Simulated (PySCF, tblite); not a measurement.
**C2H11GeNSi2: geometry, infrared bands and NMR shifts**

Wanted: the infrared bands and NMR shifts of C2H11GeNSi2 (`C=[CH][GeH2][N]([SiH3])[SiH3]`), by calculation.

Computed with tblite 0.8.0 and PySCF 2.14.0, with density-fitted response routines of our own, on a single molecule in the gas phase. Atoms count from 0, in the outputs and in this text.

## 1. Starting geometry

17 atoms, charge 0, multiplicity 1; geometry from: force field or distance geometry start.

Bonds of the start (Å): C0–C1 1.34, C1–Ge2 1.90, Ge2–N3 1.81, N3–Si4 1.74, N3–Si5 1.74, C0–H6 1.07, C0–H7 1.07, C1–H8 1.07, Ge2–H9 1.54, Ge2–H10 1.57, Si4–H11 1.48, Si4–H12 1.47, Si4–H13 1.47, Si5–H14 1.46, Si5–H15 1.48, Si5–H16 1.49.

## 2. Relaxing the molecule with GFN2-xTB

Job settings and geometry (Å):

```
{"job": {"kind": "relax", "xc": "GFN2-xTB", "basis": "xTB"}, "charge": 0, "multiplicity": 1}
C      3.075800    -0.632900    -0.020000
C      2.140900     0.322700     0.048700
Ge     0.563800     0.130500    -0.996700
N     -0.866000     0.062500     0.110000
Si    -1.930800    -1.317500     0.038000
Si    -1.498400     1.551600     0.750900
H      3.955100    -0.510400     0.576500
H      2.881100    -1.461900    -0.675800
H      2.281900     1.167500     0.695000
H      0.537200     1.255900    -2.049100
H      0.679900    -1.236600    -1.754400
H     -2.670800    -1.432200     1.317400
H     -1.193300    -2.576200    -0.105900
H     -2.952000    -1.257400    -1.014100
H     -2.153400     2.442700    -0.197800
H     -0.397900     2.270200     1.426400
H     -2.460300     1.233500     1.840900
```

Started as:

```console
$ OMP_NUM_THREADS=1 python probes_run.py task.json out
```

This one command runs all jobs of the session in turn.

Output:

```text
step      E/eV     max force
  0    -495.02519    1.449
  1    -495.09602    1.281
  2    -495.15358    0.457
  3    -495.18069    0.495
  4    -495.21105    0.652
  5    -495.23560    0.497
  6    -495.24717    0.301
  7    -495.25307    0.204
  8    -495.25854    0.230
  9    -495.26464    0.278
 10    -495.26985    0.228
 11    -495.27358    0.139
 12    -495.27638    0.149
 13    -495.27916    0.157
 14    -495.28185    0.138
 15    -495.28363    0.089
 16    -495.28470    0.068
 17    -495.28557    0.070
 18    -495.28642    0.079
 19    -495.28721    0.070
 20    -495.28795    0.059
 21    -495.28874    0.078
 22    -495.28969    0.084
 23    -495.29069    0.080
 24    -495.29147    0.057
 25    -495.29196    0.048
 26    -495.29233    0.052
 27    -495.29275    0.065
 28    -495.29326    0.072
 29    -495.29378    0.057
 30    -495.29421    0.059
 31    -495.29451    0.038
 32    -495.29474    0.037
 33    -495.29497    0.046
 34    -495.29518    0.044
 35    -495.29537    0.043
 36    -495.29554    0.039
 37    -495.29570    0.034
 38    -495.29583    0.033
 39    -495.29595    0.026
 40    -495.29606    0.040
 41    -495.29620    0.052
 42    -495.29637    0.046
 43    -495.29653    0.030
 44    -495.29666    0.031
 45    -495.29679    0.042
 46    -495.29693    0.051
 47    -495.29708    0.042
 48    -495.29720    0.027
 49    -495.29729    0.019
 50    -495.29736    0.028
 51    -495.29745    0.033
 52    -495.29755    0.028
 53    -495.29764    0.021
 54    -495.29769    0.018
 55    -495.29774    0.016
 56    -495.29778    0.016
 57    -495.29782    0.018
 58    -495.29787    0.023
 59    -495.29792    0.022
 60    -495.29798    0.018
 61    -495.29802    0.012
 62    -495.29804    0.012
 63    -495.29807    0.012
 64    -495.29810    0.017
 65    -495.29814    0.017
 66    -495.29818    0.021
 67    -495.29821    0.022
 68    -495.29825    0.019
 69    -495.29831    0.024
 70    -495.29837    0.022
 71    -495.29841    0.020
 72    -495.29843    0.016
 73    -495.29845    0.010
 74    -495.29847    0.012
 75    -495.29849    0.008
```

The steps of the relaxation: (not every step is listed)

```
step  energy from step 0 (eV)  largest force (eV/Å)
   0                   0.0000                1.4487
   1                  -0.0708                1.2812
   2                  -0.1284                0.4572
   3                  -0.1555                0.4949
   4                  -0.1859                0.6518
   5                  -0.2104                0.4970
   6                  -0.2220                0.3009
   7                  -0.2279                0.2042
   8                  -0.2333                0.2302
  14                  -0.2567                0.1380
  20                  -0.2628                0.0592
  26                  -0.2671                0.0518
  32                  -0.2695                0.0372
  38                  -0.2706                0.0326
  44                  -0.2715                0.0309
  50                  -0.2722                0.0283
  56                  -0.2726                0.0157
  62                  -0.2729                0.0121
  68                  -0.2731                0.0192
  70                  -0.2732                0.0215
  71                  -0.2732                0.0195
  72                  -0.2732                0.0158
  73                  -0.2733                0.0102
  74                  -0.2733                0.0117
  75                  -0.2733                0.0082
```

Close pairs (by a distance rule), those that changed most:

```
   bond  before (Å)  after (Å)  change (Å)
Ge2–H10       1.567      1.508      -0.060
 C1–Ge2       1.902      1.952      +0.050
 Ge2–N3       1.809      1.845      +0.036
Si5–H16       1.488      1.460      -0.028
 Ge2–H9       1.541      1.513      -0.028
Si4–H11       1.482      1.462      -0.021
  C0–C1       1.339      1.323      -0.015
Si5–H14       1.457      1.469      +0.012
```

The end geometry stands in the next job.

## 3. Infrared spectrum with GFN2-xTB

Job settings and geometry (Å):

```
{"job": {"kind": "ir", "xc": "GFN2-xTB", "basis": "xTB"}, "charge": 0, "multiplicity": 1}
C      3.062946    -0.626446     0.069093
C      2.096406     0.276901     0.045882
Ge     0.502997     0.138364    -1.073194
N     -0.995841     0.074861     0.001635
Si    -1.956405    -1.370460     0.058773
Si    -1.442890     1.567204     0.766675
H      3.927002    -0.540200     0.712054
H      3.031692    -1.496315    -0.569289
H      2.160673     1.136233     0.702771
H      0.353933     1.341014    -1.979598
H      0.529691    -1.117156    -1.907552
H     -2.595989    -1.423022     1.371972
H     -1.051065    -2.508056    -0.129280
H     -2.964390    -1.352500    -1.010398
H     -2.072737     2.467278    -0.208616
H     -0.228172     2.205245     1.289337
H     -2.364850     1.239085     1.849824
```

Output:

```text
mode    cm-1     km/mol
  1     -52.9      0.70
  2     -10.8      0.70
  3      19.4      0.53
  4      38.5      0.01
  5     102.7      0.34
  6     163.7      0.23
  7     187.3      6.78
  8     190.0      4.73
  9     246.8      1.47
 10     395.2      6.29
 11     428.3     32.30
 12     496.6     46.43
 13     555.4      9.26
 14     562.6      7.39
 15     574.7     23.99
 16     577.1     36.48
 17     593.0    125.37
 18     647.6     12.38
 19     697.7    430.90
 20     753.4     17.46
 21     769.6    133.90
 22     772.4    258.18
 23     787.4    133.53
 24     799.1    459.43
 25     806.0    615.07
 26     813.5     46.36
 27     846.5    505.83
 28     914.6     18.92
 29     990.3      4.94
 30    1010.0    444.32
 31    1021.4     13.30
 32    1244.6      5.55
 33    1402.2      2.55
 34    1654.1      8.09
 35    1873.9    308.11
 36    1954.4    453.86
 37    2180.1     17.23
 38    2190.4    770.91
 39    2200.2    247.74
 40    2215.1    265.32
 41    2253.2    101.45
 42    2279.8    543.73
 43    3016.5     35.72
 44    3059.3     33.52
 45    3083.5     41.73
```

The strongest bands and the atoms that carry them (share of the mass-weighted mode):

| cm⁻¹ | km/mol | atoms |
| --- | --- | --- |
| 698 | 430.9 | H9 51 %, H10 35 % |
| 799 | 459.4 | H10 21 %, H9 18 %, H15 14 %, H14 12 % |
| 806 | 615.1 | H10 23 %, H9 23 %, H15 14 %, H14 12 % |
| 846 | 505.8 | N3 37 %, Si5 13 %, Si4 11 % |
| 1010 | 444.3 | N3 77 % |
| 1954 | 453.9 | H10 75 %, H9 23 % |
| 2190 | 770.9 | H13 40 %, H14 29 %, H15 28 % |
| 2280 | 543.7 | H16 83 %, H11 14 % |

## 4. Nuclear shieldings: PBE0/pcSseg-1

Same as in step 3 but for these lines:

```diff
@@ -1,2 +1,2 @@
-{"job": {"kind": "ir", "xc": "GFN2-xTB", "basis": "xTB"}, "charge": 0, "multiplicity": 1}
+{"job": {"kind": "nmr", "xc": "PBE0", "basis": "pcSseg-1"}, "charge": 0, "multiplicity": 1}
 C      3.062946    -0.626446     0.069093
```

Level: GIAO PBE0/pcSseg-1 NMR shielding, non-relativistic, gas phase.

Output:

```text
coarse grid: 62912 points
cycle   1  E = -2792.5434215205  dE = -3.658e-01  |g| = 9.884e-01  |ddm| = 3.818e+00
cycle   2  E = -2792.4437684012  dE =  9.965e-02  |g| = 1.164e+00  |ddm| = 1.273e+00
cycle   3  E = -2792.6317474964  dE = -1.880e-01  |g| = 2.139e-01  |ddm| = 9.340e-01
cycle   4  E = -2792.6410454043  dE = -9.298e-03  |g| = 6.878e-02  |ddm| = 2.212e-01
cycle   5  E = -2792.6418334245  dE = -7.880e-04  |g| = 7.846e-03  |ddm| = 5.867e-02
cycle   6  E = -2792.6418454307  dE = -1.201e-05  |g| = 2.564e-03  |ddm| = 9.684e-03
cycle   7  E = -2792.6418466207  dE = -1.190e-06  |g| = 1.407e-03  |ddm| = 3.001e-03
final grid: 129392 points
cycle   8  E = -2792.6419071028  dE =  9.746e-07  |g| = 2.455e-03  |ddm| = 3.453e-03
cycle   9  E = -2792.6419036097  dE =  3.493e-06  |g| = 4.400e-03  |ddm| = 5.046e-03
cycle  10  E = -2792.6419086767  dE = -5.067e-06  |g| = 8.090e-05  |ddm| = 3.245e-03
cycle  11  E = -2792.6419086781  dE = -1.385e-09  |g| = 2.198e-05  |ddm| = 9.289e-05
cycle  12  E = -2792.6419086782  dE = -7.822e-11  |g| = 6.269e-06  |ddm| = 2.205e-05
converged SCF energy = -2792.6419086782

GIAO shielding tensors (ppm)
atom      isotropic    diamagn.    paramagn.     s11        s22        s33       span
  0 C       45.978     253.855    -207.876    -76.609     52.600    161.945    238.554
  1 C       44.990     261.381    -216.391    -75.048     33.457    176.561    251.609
  2 Ge    1389.143    2756.761   -1367.618   1297.825   1369.377   1500.228    202.403
  3 N      278.503     335.003     -56.501    250.077    290.614    294.817     44.740
  4 Si     390.578     880.748    -490.170    333.554    368.275    469.905    136.350
  5 Si     396.250     881.063    -484.813    348.694    366.992    473.066    124.372
  6 H       25.216      28.601      -3.385     22.043     24.331     29.273      7.230
  7 H       25.579      31.685      -6.107     21.500     24.333     30.904      9.404
  8 H       24.802      33.025      -8.222     22.620     23.012     28.774      6.154
  9 H       26.598      29.911      -3.312     20.020     22.170     37.604     17.583
 10 H       26.913      30.917      -4.004     20.326     23.139     37.275     16.949
 11 H       26.803      30.153      -3.350     23.121     25.044     32.245      9.123
 12 H       26.876      30.581      -3.706     22.681     26.024     31.921      9.240
 13 H       26.806      29.166      -2.360     22.910     24.301     33.207     10.296
 14 H       26.786      29.447      -2.661     23.017     24.405     32.936      9.919
 15 H       26.815      31.021      -4.206     22.235     26.054     32.155      9.920
 16 H       26.854      30.149      -3.294     23.218     25.162     32.183      8.965
```

It took 28 s on 1 thread of AMD EPYC 7R43, shared host; peak memory 0.92 GiB.

The references, computed at this level on geometries of the same kind, shield at (ppm): ¹H TMS 31.72, ¹³C TMS 186.9, ²⁹Si TMS 349.2, ¹⁵N NH3 267.7, ⁷³Ge GeMe4 1331. Their shielding less the atom's gives the shift. The references are single molecules in the gas phase, so shifts against H2O, NH3, PH3, H3PO4 or CFCl3 are not on the usual liquid scales and can be off by tens of ppm. Atoms listed in one row are averaged.

| atoms | environment | σ (ppm) | δ (ppm) |
| --- | --- | --- | --- |
| C1 | alkene CH | 45.0 | 141.9 |
| C0 | terminal =CH2 carbon | 46.0 | 140.9 |
| H8 | hydrogen on an alkene CH | 24.80 | 6.91 |
| H6 | hydrogen on a terminal =CH2 carbon | 25.22 | 6.50 |
| H7 | hydrogen on a terminal =CH2 carbon | 25.58 | 6.14 |
| H9, H10 | hydrogen on a germanium bonded to C, N | 26.76 | 4.96 |
| H11, H12, H13, H14, H15, H16 | hydrogen on a silicon bonded to N | 26.82 | 4.89 |
| Ge2 | germanium bonded to C, N, 2 H | 1389 | -58 |
| N3 | nitrogen bonded to Ge, 2 Si | 278.5 | -10.8 |
| Si4, Si5 | silicon bonded to N, 3 H | 393.4 | -44.3 |

The run also stored atomic charges by several schemes (e):

```csv
atoms,Mulliken,IAO,Hirshfeld,ESP fit
C0,-0.13,-0.28,-0.09,-0.33
C1,-0.50,-0.39,-0.13,-0.27
Ge2,0.72,0.75,0.39,0.41
N3,-1.15,-1.00,-0.35,-0.48
"Si4, Si5",0.65,0.74,0.34,0.46
```

Mayer bond orders: C0–C1 1.96, C1–Ge2 0.88, Ge2–N3 0.75, N3–Si4 0.92, N3–Si5 0.92.

## 5. Results

```
                                                                quantity                             value
                               strongest single infrared mode (GFN2-xTB)             2190 cm⁻¹, 771 km/mol
                                            zero-point energy (GFN2-xTB)                     67.7 kcal/mol
                                  ¹³C shifts against TMS (PBE0/pcSseg-1)                  141.9, 140.9 ppm
  ¹H shifts against TMS (PBE0/pcSseg-1, means over atoms taken as alike)  6.91, 6.50, 6.14, 4.96, 4.89 ppm
                               ⁷³Ge shifts against GeMe4 (PBE0/pcSseg-1)                           -58 ppm
                                  ¹⁵N shifts against NH3 (PBE0/pcSseg-1)                         -10.8 ppm
²⁹Si shifts against TMS (PBE0/pcSseg-1, means over atoms taken as alike)                         -44.3 ppm
```

What this shows: Over 75 steps the energy fell by 0.273 eV; of the close pairs, Ge2–H10 changed most, 1.567 to 1.508 Å. The lowest mode is imaginary (53i cm⁻¹), so the xTB geometry is not a minimum. The strongest single mode, at 2190 cm⁻¹, has its largest shares on H13, H14 and H15 (the list is cut at 3 atoms). GFN2-xTB is a fitted tight-binding method: band positions and strengths are rough. Its intensities can rank the bands wrongly. The most deshielded carbon is C1 (alkene CH), at 141.9 ppm: the olefinic region. The most deshielded hydrogen is H8 (hydrogen on an alkene CH), at 6.91 ppm: attached to an sp2 carbon and in the plane of the double bond. At PBE0/pcSseg-1: Shielding is most anisotropic at C1 (span 252 ppm, paramagnetic term -216 ppm). Spin-orbit coupling is left out, which matters for shieldings and couplings at and beside the heavy atoms.
